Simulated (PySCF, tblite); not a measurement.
# C4H13NSSi: a rotation path, then NMR shifts on frames, part 2 of 2

tblite 0.8.0 and PySCF 2.14.0. Atoms count from 0. Earlier steps stand in the parts before.

## (5) NMR shieldings: image 4, PBE0/pcSseg-1

What the job is given:

```
{"job": {"kind": "nmr", "xc": "PBE0", "basis": "pcSseg-1", "pop": false}, "charge": 0, "multiplicity": 1}
C      3.440200     0.587900    -0.637700
S      2.761600     0.972700     1.005700
Si     0.697500     1.262100     0.494300
N      0.095500    -0.257900     0.007500
C     -1.236000    -0.538100    -0.502300
C     -1.674400    -1.938200    -0.081600
C     -2.236100     0.499900    -0.008700
H      3.344500     1.457200    -1.281100
H      2.909400    -0.258500    -1.060700
H      4.487700     0.341100    -0.501200
H      0.150700     1.868000     1.705500
H      0.670600     2.195100    -0.634200
H      0.593900    -1.094600     0.272000
H     -1.203400    -0.494500    -1.603700
H     -2.659500    -2.161600    -0.482700
H     -0.980300    -2.689800    -0.451700
H     -1.720700    -2.006600     1.003300
H     -2.267500     0.501100     1.077800
H     -1.950400     1.491600    -0.343900
H     -3.228300     0.273900    -0.389600
```

Method: GIAO PBE0/pcSseg-1 NMR shielding, non-relativistic, gas phase.

Log:

```text
coarse grid: 16720 points
cycle   1  E = -902.0498423106  dE =  5.083e-01  |g| = 4.832e-01  |ddm| = 3.841e+00
cycle   2  E = -902.0324702092  dE =  1.737e-02  |g| = 5.715e-01  |ddm| = 1.060e+00
cycle   3  E = -902.1072878865  dE = -7.482e-02  |g| = 7.550e-02  |ddm| = 6.271e-01
cycle   4  E = -902.1084181900  dE = -1.130e-03  |g| = 3.018e-02  |ddm| = 1.091e-01
cycle   5  E = -902.1086175098  dE = -1.993e-04  |g| = 4.762e-03  |ddm| = 3.161e-02
cycle   6  E = -902.1086229327  dE = -5.423e-06  |g| = 1.404e-03  |ddm| = 6.985e-03
final grid: 149336 points
cycle   7  E = -902.1502644772  dE = -3.635e-05  |g| = 1.112e-02  |ddm| = 3.098e-02
cycle   8  E = -902.1502446386  dE =  1.984e-05  |g| = 1.424e-02  |ddm| = 2.282e-02
cycle   9  E = -902.1502950572  dE = -5.042e-05  |g| = 1.064e-03  |ddm| = 1.373e-02
cycle  10  E = -902.1502953021  dE = -2.449e-07  |g| = 2.616e-04  |ddm| = 1.222e-03
cycle  11  E = -902.1502953157  dE = -1.360e-08  |g| = 6.671e-05  |ddm| = 2.772e-04
cycle  12  E = -902.1502953167  dE = -9.920e-10  |g| = 2.544e-05  |ddm| = 8.843e-05
converged SCF energy = -902.1502953167

GIAO shielding tensors (ppm)
atom      isotropic    diamagn.    paramagn.     s11        s22        s33       span
  0 C      172.244     251.338     -79.093    158.893    166.800    191.039     32.146
  1 S      687.581    1059.140    -371.559    613.088    644.944    804.711    191.623
  2 Si     380.614     880.915    -500.301    337.924    382.112    421.806     83.882
  3 N      217.952     327.351    -109.399    144.782    226.554    282.521    137.739
  4 C      140.326     238.877     -98.551    126.501    131.094    163.383     36.882
  5 C      157.918     248.225     -90.307    135.345    150.588    187.819     52.474
  6 C      159.704     251.038     -91.334    144.874    149.875    184.362     39.488
  7 H       29.643      29.863      -0.220     24.501     27.086     37.342     12.841
  8 H       29.475      32.502      -3.028     22.754     29.677     35.993     13.239
  9 H       29.730      28.531       1.199     23.994     26.857     38.338     14.344
 10 H       26.400      30.085      -3.685     21.496     25.863     31.841     10.345
 11 H       26.337      30.982      -4.646     22.051     25.743     31.217      9.166
 12 H       31.524      36.745      -5.221     22.201     32.847     39.525     17.324
 13 H       28.111      30.870      -2.759     23.555     27.200     33.578     10.023
 14 H       30.653      28.967       1.686     26.197     28.070     37.693     11.496
 15 H       30.518      30.375       0.143     26.279     28.564     36.712     10.433
 16 H       30.726      30.478       0.248     28.027     29.086     35.065      7.038
 17 H       30.576      31.445      -0.869     27.985     29.031     34.713      6.728
 18 H       30.214      31.605      -1.391     25.556     29.512     35.576     10.020
 19 H       30.585      29.676       0.909     26.082     28.170     37.504     11.422
```

Run time: 22 s. Hardware: 1 thread of Intel Xeon 6975P-C, shared host; peak memory 0.87 GiB.

Key values: δ C4 46.6, C5 29.0, C6 27.2, C0 14.7, H11 5.38, H10 5.32 ppm.

## (6) Nuclear shieldings: image 6, PBE0/pcSseg-1

What the job is given:

```
{"job": {"kind": "nmr", "xc": "PBE0", "basis": "pcSseg-1", "pop": false}, "charge": 0, "multiplicity": 1}
C      3.371300     0.801000    -0.716600
S      2.824400     0.683300     1.014700
Si     0.713700     0.977600     0.746300
N      0.145600    -0.376100    -0.128200
C     -1.213300    -0.653400    -0.557000
C     -1.790200    -1.854600     0.193300
C     -2.098700     0.566900    -0.360900
H      3.174100     1.799900    -1.094400
H      2.847000     0.059800    -1.310600
H      4.438000     0.604100    -0.730000
H      0.239400     1.179900     2.113000
H      0.588300     2.195800    -0.054500
H      0.700200    -1.221200    -0.099300
H     -1.183900    -0.899800    -1.631300
H     -2.796400    -2.067500    -0.158400
H     -1.180600    -2.741300     0.033600
H     -1.830300    -1.646800     1.259900
H     -2.139900     0.834100     0.691600
H     -1.707400     1.412900    -0.915900
H     -3.106500     0.355900    -0.708100
```

Level: GIAO PBE0/pcSseg-1 NMR shielding, non-relativistic, gas phase.

Log:

```text
coarse grid: 16720 points
cycle   1  E = -902.0504146730  dE =  5.065e-01  |g| = 4.828e-01  |ddm| = 3.841e+00
cycle   2  E = -902.0338247912  dE =  1.659e-02  |g| = 5.681e-01  |ddm| = 1.053e+00
cycle   3  E = -902.1079580653  dE = -7.413e-02  |g| = 7.589e-02  |ddm| = 6.182e-01
cycle   4  E = -902.1090978386  dE = -1.140e-03  |g| = 3.056e-02  |ddm| = 1.092e-01
cycle   5  E = -902.1093026160  dE = -2.048e-04  |g| = 4.545e-03  |ddm| = 3.123e-02
cycle   6  E = -902.1093075191  dE = -4.903e-06  |g| = 1.419e-03  |ddm| = 6.700e-03
final grid: 149336 points
cycle   7  E = -902.1506044935  dE = -3.540e-05  |g| = 1.058e-02  |ddm| = 3.083e-02
cycle   8  E = -902.1505870771  dE =  1.742e-05  |g| = 1.343e-02  |ddm| = 2.128e-02
cycle   9  E = -902.1506320588  dE = -4.498e-05  |g| = 1.012e-03  |ddm| = 1.280e-02
cycle  10  E = -902.1506322808  dE = -2.220e-07  |g| = 2.673e-04  |ddm| = 1.182e-03
cycle  11  E = -902.1506322951  dE = -1.432e-08  |g| = 6.277e-05  |ddm| = 2.660e-04
cycle  12  E = -902.1506322960  dE = -8.597e-10  |g| = 2.503e-05  |ddm| = 8.418e-05
converged SCF energy = -902.1506322960

GIAO shielding tensors (ppm)
atom      isotropic    diamagn.    paramagn.     s11        s22        s33       span
  0 C      172.159     251.386     -79.227    158.377    167.193    190.907     32.530
  1 S      688.706    1059.166    -370.460    614.069    645.216    806.832    192.763
  2 Si     381.789     880.913    -499.124    339.559    386.510    419.298     79.739
  3 N      214.138     326.985    -112.848    151.309    211.822    279.282    127.972
  4 C      138.794     238.887    -100.093    121.900    133.287    161.193     39.293
  5 C      155.928     247.860     -91.932    133.684    148.113    185.988     52.303
  6 C      163.936     251.223     -87.286    149.661    156.145    186.003     36.342
  7 H       29.678      30.028      -0.350     24.611     27.111     37.311     12.700
  8 H       29.426      32.353      -2.927     22.725     29.564     35.989     13.264
  9 H       29.719      28.485       1.234     23.972     26.866     38.319     14.347
 10 H       26.325      30.063      -3.738     21.470     25.578     31.929     10.460
 11 H       26.350      31.253      -4.902     21.778     26.344     30.929      9.151
 12 H       31.576      36.195      -4.619     22.046     32.621     40.062     18.016
 13 H       28.180      30.635      -2.455     23.619     27.137     33.785     10.166
 14 H       30.698      29.017       1.681     26.201     28.187     37.705     11.504
 15 H       30.549      30.127       0.422     26.562     28.592     36.493      9.931
 16 H       30.596      30.343       0.253     27.975     29.209     34.606      6.631
 17 H       30.696      31.696      -1.001     27.679     29.689     34.719      7.040
 18 H       30.014      31.770      -1.756     25.425     28.774     35.843     10.418
 19 H       30.576      29.672       0.904     26.101     28.147     37.481     11.380
```

Run time: 22 s. Hardware: 1 thread of Intel Xeon 6975P-C, shared host; peak memory 0.91 GiB.

This run: δ C4 48.1, C5 31.0, C6 23.0, C0 14.8, H10 5.39, H11 5.37 ppm.

## (7) Shielding tensors: image 8, PBE0/pcSseg-1

What the job is given:

```
{"job": {"kind": "nmr", "xc": "PBE0", "basis": "pcSseg-1", "pop": false}, "charge": 0, "multiplicity": 1}
C      3.310100     0.957500    -0.728900
S      2.863400     0.419300     0.950600
Si     0.733900     0.692000     0.870900
N      0.174300    -0.436400    -0.288700
C     -1.217700    -0.716100    -0.590000
C     -1.822100    -1.693000     0.419900
C     -2.021000     0.575200    -0.632300
H      3.060700     2.007100    -0.850000
H      2.780300     0.355100    -1.459600
H      4.380500     0.815800    -0.832600
H      0.328200     0.540300     2.266100
H      0.488100     2.047700     0.384400
H      0.747200    -1.259800    -0.420900
H     -1.246400    -1.178400    -1.586900
H     -2.849400    -1.929200     0.154100
H     -1.249400    -2.617500     0.446800
H     -1.808800    -1.248100     1.412100
H     -2.082500     1.011900     0.360800
H     -1.546900     1.290900    -1.297500
H     -3.027700     0.376400    -0.990900
```

With the program's defaults for keys left out, this is: GIAO PBE0/pcSseg-1 NMR shielding, non-relativistic, gas phase.

Log:

```text
coarse grid: 16720 points
cycle   1  E = -902.0497833949  dE =  5.042e-01  |g| = 4.858e-01  |ddm| = 3.834e+00
cycle   2  E = -902.0324409076  dE =  1.734e-02  |g| = 5.729e-01  |ddm| = 1.060e+00
cycle   3  E = -902.1081146810  dE = -7.567e-02  |g| = 7.700e-02  |ddm| = 6.228e-01
cycle   4  E = -902.1092916217  dE = -1.177e-03  |g| = 3.064e-02  |ddm| = 1.084e-01
cycle   5  E = -902.1094979887  dE = -2.064e-04  |g| = 4.455e-03  |ddm| = 3.121e-02
cycle   6  E = -902.1095026989  dE = -4.710e-06  |g| = 1.416e-03  |ddm| = 6.579e-03
final grid: 149336 points
cycle   7  E = -902.1513502612  dE = -3.547e-05  |g| = 1.076e-02  |ddm| = 3.130e-02
cycle   8  E = -902.1513311974  dE =  1.906e-05  |g| = 1.383e-02  |ddm| = 2.196e-02
cycle   9  E = -902.1513786451  dE = -4.745e-05  |g| = 1.060e-03  |ddm| = 1.330e-02
cycle  10  E = -902.1513788864  dE = -2.413e-07  |g| = 2.660e-04  |ddm| = 1.192e-03
cycle  11  E = -902.1513789007  dE = -1.427e-08  |g| = 6.197e-05  |ddm| = 2.744e-04
cycle  12  E = -902.1513789015  dE = -8.506e-10  |g| = 2.409e-05  |ddm| = 8.046e-05
converged SCF energy = -902.1513789015

GIAO shielding tensors (ppm)
atom      isotropic    diamagn.    paramagn.     s11        s22        s33       span
  0 C      172.195     251.157     -78.962    159.236    166.506    190.843     31.607
  1 S      690.496    1059.218    -368.722    616.740    644.642    810.108    193.368
  2 Si     379.851     881.080    -501.229    337.162    381.827    420.563     83.402
  3 N      209.870     326.149    -116.279    156.935    202.636    270.038    113.103
  4 C      138.531     240.013    -101.481    120.302    134.686    160.605     40.303
  5 C      157.104     248.133     -91.028    136.726    149.480    185.107     48.381
  6 C      161.105     249.979     -88.874    147.087    154.041    182.185     35.098
  7 H       29.671      30.059      -0.388     24.544     27.145     37.323     12.779
  8 H       29.403      32.152      -2.748     22.733     29.495     35.982     13.248
  9 H       29.728      28.391       1.337     23.938     26.872     38.374     14.436
 10 H       26.344      30.166      -3.822     21.607     25.569     31.855     10.247
 11 H       26.508      31.430      -4.921     22.081     26.512     30.932      8.852
 12 H       31.223      35.856      -4.633     22.072     31.690     39.906     17.834
 13 H       28.482      30.881      -2.399     24.215     27.231     34.001      9.786
 14 H       30.626      29.107       1.518     26.069     28.143     37.665     11.595
 15 H       30.512      30.174       0.338     26.651     28.534     36.352      9.701
 16 H       30.466      30.637      -0.171     27.498     29.783     34.118      6.621
 17 H       30.761      31.626      -0.864     27.776     29.856     34.653      6.877
 18 H       30.148      31.365      -1.216     25.924     28.464     36.057     10.133
 19 H       30.386      29.577       0.808     26.174     27.855     37.127     10.953
```

Wall time 22 s (1 thread of Intel Xeon 6975P-C, shared host); peak memory 0.87 GiB.

This run: δ C4 48.4, C5 29.8, C6 25.8, C0 14.7, H10 5.37, H11 5.21 ppm.

## (8) Comparing the runs: NMR shifts

Shifts (ppm) of some atoms, chosen among heavy atoms and hydrogens apart, with basis size and wall time:

```
  frame    C6    C5   H13    H12    S1    Si2    N3  functions  time
image 0  29.4  29.0  2.77  -0.18  -180  -26.2  60.4        198  23 s
image 2  31.1  27.9  3.14   0.13  -182  -26.9  58.1        198  23 s
image 4  27.2  29.0  3.61   0.19  -184  -31.5  49.8        198  22 s
image 6  23.0  31.0  3.54   0.14  -185  -32.6  53.6        198  22 s
image 8  25.8  29.8  3.23   0.49  -187  -30.7  57.9        198  22 s
```

## (9) Results

This closing draws on all 2 parts.

| quantity | value |
| --- | --- |
| barrier | 0.090 eV (2.1 kcal/mol) at image 4 |
| end to end (GFN2-xTB) | 0.033 eV |
| ¹³C shifts against TMS (PBE0/pcSseg-1, image 0) | 46.9, 29.4, 29.0, 14.5 ppm |
| ¹H shifts against TMS (PBE0/pcSseg-1, image 0) | 5.28, 5.09, 2.77, 2.37, 2.09, 1.99, 1.52, 1.46, 1.20, 1.18, 0.82, 0.80, -0.18 ppm |
| ³³S shifts against CS2 (PBE0/pcSseg-1, image 0) | -180 ppm |
| ²⁹Si shifts against TMS (PBE0/pcSseg-1, image 0) | -26.2 ppm |
| ¹⁵N shifts against NH3 (PBE0/pcSseg-1, image 0) | 60.4 ppm |
| range of the shift of N3 | 49.8 to 60.4 ppm |

In words: Along the band the dihedral turns by 127°, and the top (dihedral 213°) lies 2.1 kcal/mol above the start (GFN2-xTB, rough), so at room temperature this motion is fast. Ends this close can change order at a higher level. The top was not checked by a frequency run. Shifts at one fixed geometry are not the observed spectrum, which averages over the motion. In the first frame run (image 0): The largest span, 198 ppm, is at S1, where the paramagnetic term is -375 ppm. Across the 5 runs the shift of N3 moves most, between 49.8 (image 4) and 60.4 ppm (image 0).
